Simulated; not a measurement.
# Be + ClK (KBeCl): an exchange reaction of three atoms

A grid of calculations on Be + ClK (the system Be + ClK), to see where the energy is lowest and how it rises around there.

Computed with an electronic-structure code. Level: RKS PBE0-D4/def2-SVPD.

## (1) Reference: Be by itself

The input, input.yaml:

```yaml
crystal:
  periodic: [false, false, false]
  atoms:
    - { symbol: Be, position_ang: [0.0, 0.0, 0.0] }
basis:
  gaussian: { orbitals: def2-SVPD }
hamiltonian:
  xc: pbe0
```

Run with:

```console
dft run input.yaml --threads 1 --pin off --max-ram 2560MiB --backend cpu --events-out ev --progress --plain --runs-dir out
```

Standard output:

```text
Warning: RAYON_NUM_THREADS=1 ignored (pool sized by the plan → 1); use --threads N
Engine: dft, x86_64-unknown-linux-gnu
Functional definition: PBE0
  parameter a = 0.25
  parameter kappa = 0.804
  parameter beta = 0.06672455060314922
  exchange = (1 - a)*pbe_x(kappa = kappa, mu = beta*pi^2/3) + a*exact_x
  correlation = pbe_c(beta = beta)
124 factors; their error is unknown
mean field evaluation 1: about -397.7989 eV, gradient 6.4e-2 eV
mean field evaluation 2: about -397.7910 eV, gradient 7.1e-2 eV
mean field evaluation 4: about -397.7910 eV, gradient 4.9e-5 eV
mean field -397.79097237 eV, -14.6185486023 hartree, gradient 3.1e-5 eV, S^2 0.000000; 0 other end points of the search recorded, 0 dependent functions left out
reference -397.79099105 eV, -14.6185492887 hartree; 2, 2 occupied and 10, 10 virtual orbitals, 124 factors
Total energy: -397.79099105 eV, -14.6185492887 hartree
```

It took 0.12 s on 1 thread of Intel Xeon Platinum 8259CL at 2.50GHz (Skylake/Cascade Lake), shared host; peak memory 0.08 GiB.

## (2) Reference: KCl by itself

The input, input.yaml:

```yaml
crystal:
  periodic: [false, false, false]
  atoms:
    - { symbol: Cl, position_ang: [0.0, 0.0, 0.0] }
    - { symbol: K, position_ang: [3.05, 0.0, 0.0] }
basis:
  gaussian: { orbitals: def2-SVPD }
hamiltonian:
  xc: pbe0
  dispersion: d4
output:
  forces: true
relax:
  f_tol: 0.003
  max_steps: 120
```

Run with:

```console
dft run input.yaml --threads 1 --pin off --max-ram 2560MiB --backend cpu --events-out ev --progress --plain --runs-dir out
```

Standard output, shortened:

```text
Warning: RAYON_NUM_THREADS=1 ignored (pool sized by the plan → 1); use --threads N
[...]
Functional definition: PBE0
[...]
543 factors; integrals over basis functions are off by at most 2.0e-4 eV
[...]
mean field -28834.83711459 eV, -1059.6607190066 hartree, gradient 5.5e-5 eV, S^2 0.000000; 0 other end points of the search recorded, 0 dependent functions left out
[...]
reference -28834.83714876 eV, -1059.6607202622 hartree; 18, 18 occupied and 36, 36 virtual orbitals, 543 factors
relax step   1: F+E_penalty+E_count = -28834.85552108 eV  Δ(F+E_penalty+E_count) = +0.000e0 eV  max|allowed force component| = 9.637e-1 eV/Å  Δτ_max = 0.0000 Å  (23 SCF iters, accepted)
[...]
relax step   6: F+E_penalty+E_count = -28835.05689101 eV  Δ(F+E_penalty+E_count) = -2.502e-3 eV  max|allowed force component| = 2.333e-2 eV/Å  Δτ_max = 0.0177 Å  (29 SCF iters, accepted)
[...]
relax step   7: F+E_penalty+E_count = -28835.05694429 eV  Δ(F+E_penalty+E_count) = -5.328e-5 eV  max|allowed force component| = 9.078e-4 eV/Å  Δτ_max = 0.0024 Å  (19 SCF iters, accepted)
543 factors; integrals over basis functions are off by at most 2.7e-4 eV
[...]
mean field -28835.03880244 eV, -1059.6681308984 hartree, gradient 8.0e-5 eV, S^2 0.000000; 1 other end points of the search recorded, 0 dependent functions left out
[...]
reference -28835.03883637 eV, -1059.6681321451 hartree; 18, 18 occupied and 36, 36 virtual orbitals, 543 factors
Total energy: -28835.05697821 eV, -1059.6687988457 hartree
Atom 0 at     0.170157    -0.000000    -0.000000 Å, force    -0.000908     0.000000     0.000000 eV/Å
Atom 1 at     2.879843     0.000000     0.000000 Å, force     0.000908     0.000000     0.000000 eV/Å
Dipole moment:     2.208304    -0.000000    -0.000000 e Å
```

Run time: 17 s. Hardware: 1 thread of Intel Xeon Platinum 8259CL at 2.50GHz (Skylake/Cascade Lake), shared host; peak memory 0.13 GiB.

Step by step: (the energy doesn't fall at every step)

```tsv
step	energy from step 1 (eV)	largest force component (eV/Å)
1	0.0000	0.9637
2	-0.1206	0.7196
3	-0.0819	1.4095
4	-0.1906	0.3073
5	-0.1989	0.1686
6	-0.2014	0.0233
7	-0.2014	0.0009
```

The bond:

```tsv
bond	before (Å)	after (Å)	change (Å)
Cl1–K2	3.050	2.710	-0.340
```

## (3) Setting up the map

The axes are (1) distance Be1–Cl2: 16 values from 1.584 to 3.584 Å; (2) distance Cl2–K3: 16 values from 2.440 to 4.440 Å.

Nothing else is relaxed (the angle Be1–Cl2–K3 is fixed at 100 degrees). Energies count from Be far from the relaxed ClK (each part in its own basis).

Of the runs on the grid, 3 are shown in the steps below; the others differ only in the two coordinates.

## (4) Point distance Be1–Cl2 = 1.730 Å, distance Cl2–K3 = 2.440 Å

The input, input.yaml:

```yaml
crystal:
  periodic: [false, false, false]
  atoms:
    - { symbol: Be, position_ang: [-1.73, 0.0, 0.0] }
    - { symbol: Cl, position_ang: [0.0, 0.0, 0.0] }
    - { symbol: K, position_ang: [0.423702, 2.402931, 0.0] }
basis:
  gaussian: { orbitals: def2-SVPD }
hamiltonian:
  xc: pbe0
  dispersion: d4
output:
  forces: true
```

Run with:

```console
dft run input.yaml --threads 1 --pin off --max-ram 2560MiB --backend cpu --events-out ev --progress --plain --runs-dir out
```

Standard output, shortened:

```text
Warning: RAYON_NUM_THREADS=1 ignored (pool sized by the plan → 1); use --threads N
[...]
Functional definition: PBE0
[...]
658 factors; integrals over basis functions are off by at most 3.3e-4 eV
[...]
mean field -29232.47904778 eV, -1074.2737905200 hartree, gradient 7.4e-5 eV, S^2 0.000000; 0 other end points of the search recorded, 0 dependent functions left out
[...]
reference -29232.47907957 eV, -1074.2737916884 hartree; 20, 20 occupied and 46, 46 virtual orbitals, 658 factors
Total energy: -29232.52064656 eV, -1074.2753192469 hartree
Atom 0 at    -1.730000     0.000000     0.000000 Å, force    -4.443662     0.316166    -0.000000 eV/Å
Atom 1 at     0.000000     0.000000     0.000000 Å, force     4.130951    -3.380564     0.000000 eV/Å
Atom 2 at     0.423702     2.402931     0.000000 Å, force     0.312712     3.064399    -0.000000 eV/Å
Dipole moment:     1.577160     1.296987     0.000000 e Å
```

It took 4 s on 1 thread of Intel Xeon Platinum 8259CL at 2.50GHz (Skylake/Cascade Lake), shared host; peak memory 0.14 GiB.

That is 32 kJ/mol from the zero.

## (5) Grid point distance Be1–Cl2 = 2.063 Å, distance Cl2–K3 = 2.799 Å

The input, input.yaml:

```yaml
crystal:
  periodic: [false, false, false]
  atoms:
    - { symbol: Be, position_ang: [-2.063, 0.0, 0.0] }
    - { symbol: Cl, position_ang: [0.0, 0.0, 0.0] }
    - { symbol: K, position_ang: [0.486041, 2.756477, 0.0] }
basis:
  gaussian: { orbitals: def2-SVPD }
hamiltonian:
  xc: pbe0
  dispersion: d4
output:
  forces: true
```

Run with:

```console
dft run input.yaml --threads 1 --pin off --max-ram 2560MiB --backend cpu --events-out ev --progress --plain --runs-dir out
```

Standard output, shortened:

```text
Warning: RAYON_NUM_THREADS=1 ignored (pool sized by the plan → 1); use --threads N
[...]
Functional definition: PBE0
[...]
658 factors; integrals over basis functions are off by at most 4.0e-4 eV
[...]
mean field -29233.50940969 eV, -1074.3116556218 hartree, gradient 1.1e-5 eV, S^2 0.000000; 0 other end points of the search recorded, 0 dependent functions left out
[...]
reference -29233.50943950 eV, -1074.3116567172 hartree; 20, 20 occupied and 46, 46 virtual orbitals, 658 factors
Total energy: -29233.56651544 eV, -1074.3137542195 hartree
Atom 0 at    -2.063000     0.000000     0.000000 Å, force    -0.048152     0.294477    -0.000000 eV/Å
Atom 1 at     0.000000     0.000000     0.000000 Å, force     0.242063    -0.444671     0.000000 eV/Å
Atom 2 at     0.486041     2.756477     0.000000 Å, force    -0.193911     0.150194    -0.000000 eV/Å
Dipole moment:     1.548913     1.797138    -0.000000 e Å
```

Wall time 3.7 s (1 thread of Intel Xeon Platinum 8259CL at 2.50GHz (Skylake/Cascade Lake), shared host); peak memory 0.14 GiB.

Energy on the map's scale: −69 kJ/mol.

## (6) The run at distance Be1–Cl2 = 2.192 Å, distance Cl2–K3 = 2.586 Å

The input, input.yaml:

```yaml
crystal:
  periodic: [false, false, false]
  atoms:
    - { symbol: Be, position_ang: [-2.192, 0.0, 0.0] }
    - { symbol: Cl, position_ang: [0.0, 0.0, 0.0] }
    - { symbol: K, position_ang: [0.449054, 2.546713, 0.0] }
basis:
  gaussian: { orbitals: def2-SVPD }
hamiltonian:
  xc: pbe0
  dispersion: d4
output:
  forces: true
```

Run with:

```console
dft run input.yaml --threads 1 --pin off --max-ram 2560MiB --backend cpu --events-out ev --progress --plain --runs-dir out
```

Standard output, shortened:

```text
Warning: RAYON_NUM_THREADS=1 ignored (pool sized by the plan → 1); use --threads N
[...]
Functional definition: PBE0
[...]
658 factors; integrals over basis functions are off by at most 3.7e-4 eV
[...]
mean field -29233.36775940 eV, -1074.3064500697 hartree, gradient 2.7e-5 eV, S^2 0.000000; 0 other end points of the search recorded, 0 dependent functions left out
[...]
reference -29233.36779180 eV, -1074.3064512601 hartree; 20, 20 occupied and 46, 46 virtual orbitals, 658 factors
Total energy: -29233.42448234 eV, -1074.3085345991 hartree
Atom 0 at    -2.192000     0.000000     0.000000 Å, force     0.213451     0.215392    -0.000000 eV/Å
Atom 1 at     0.000000     0.000000     0.000000 Å, force    -0.249447    -1.470931     0.000000 eV/Å
Atom 2 at     0.449054     2.546713     0.000000 Å, force     0.035995     1.255539    -0.000000 eV/Å
Dipole moment:     1.455316     1.721984    -0.000000 e Å
```

Wall time 3.2 s (1 thread of Intel Xeon Platinum 8259CL at 2.50GHz (Skylake/Cascade Lake), shared host); peak memory 0.14 GiB.

On the map this point reads −56 kJ/mol.

## (7) The map

256 points were computed. Energies in kJ/mol, from Be far from the relaxed ClK (each part in its own basis); the table lists every other line.

| distance Cl2–K3 (Å) ↓, distance Be1–Cl2 (Å) → | 1.584 | 1.730 | 1.943 | 2.192 | 2.467 | 2.765 | 3.080 | 3.412 |
| --- | --- | --- | --- | --- | --- | --- | --- | --- |
| 4.268 | 110 | 28 | −1 | 16 | 46 | 73 | 94 | 109 |
| 3.936 | 96 | 13 | −19 | −5 | 22 | 46 | 65 | 79 |
| 3.621 | 85 | 0 | −35 | −25 | −2 | 19 | 37 | 50 |
| 3.323 | 78 | −9 | −48 | −43 | −23 | −5 | 11 | 23 |
| 3.048 | 71 | −19 | −61 | −60 | −44 | −28 | −14 | −3 |
| 2.799 | 73 | −19 | −65 | −67 | −55 | −41 | −29 | −19 |
| 2.586 | 94 | 0 | −49 | −56 | −46 | −35 | −24 | −15 |
| 2.440 | 127 | 32 | −19 | −28 | −20 | −11 | −1 | 7 |

On the same grid, largest force on an atom (eV/Å):

| distance Cl2–K3 (Å) ↓, distance Be1–Cl2 (Å) → | 1.584 | 1.730 | 1.943 | 2.192 | 2.467 | 2.765 | 3.080 | 3.412 |
| --- | --- | --- | --- | --- | --- | --- | --- | --- |
| 4.268 | 8.9 | 3.7 | 0.5 | 1.2 | 1.1 | 0.9 | 0.8 | 0.9 |
| 3.936 | 9.1 | 3.8 | 0.6 | 1.0 | 0.9 | 0.9 | 0.9 | 1.0 |
| 3.621 | 9.2 | 4.0 | 0.6 | 0.9 | 0.8 | 0.8 | 0.9 | 0.9 |
| 3.323 | 9.4 | 4.2 | 0.8 | 0.7 | 0.8 | 0.9 | 1.0 | 1.0 |
| 3.048 | 9.5 | 4.3 | 1.0 | 0.6 | 0.7 | 0.8 | 0.9 | 0.9 |
| 2.799 | 9.6 | 4.5 | 1.2 | 0.4 | 0.5 | 0.5 | 0.4 | 0.3 |
| 2.586 | 9.7 | 4.7 | 2.0 | 1.5 | 1.3 | 1.2 | 1.1 | 1.0 |
| 2.440 | 9.9 | 5.3 | 3.3 | 3.0 | 2.8 | 2.7 | 2.6 | 2.5 |

## (8) Outcome

| quantity | value |
| --- | --- |
| lowest point | distance Be1–Cl2 = 2.063 Å, distance Cl2–K3 = 2.799 Å, −69 kJ/mol |
| highest computed point | distance Be1–Cl2 = 3.584 Å, distance Cl2–K3 = 4.440 Å, 198 kJ/mol above the lowest |
| largest force on an atom (eV/Å) | 0.3 at distance Be1–Cl2 = 3.584 Å, distance Cl2–K3 = 2.687 Å to 9.9 at distance Be1–Cl2 = 1.584 Å, distance Cl2–K3 = 2.440 Å; 0.5 at the lowest point |
| time for the whole task | 19 min on 1 thread, shared host |

**Reading.** The lowest computed point is at distance Be1–Cl2 = 2.063 Å, distance Cl2–K3 = 2.799 Å, −69 kJ/mol from Be far from the relaxed ClK (each part in its own basis). It is the only kind of minimum in the scanned range. The highest computed point, distance Be1–Cl2 = 3.584 Å, distance Cl2–K3 = 4.440 Å, lies 198 kJ/mol above the lowest. Round the minimum the valley is somewhat tilted: raising distance Be1–Cl2 shifts the best value of distance Cl2–K3 downwards (coupling k₁₂/√(k₁₁k₂₂) about 0.2). 
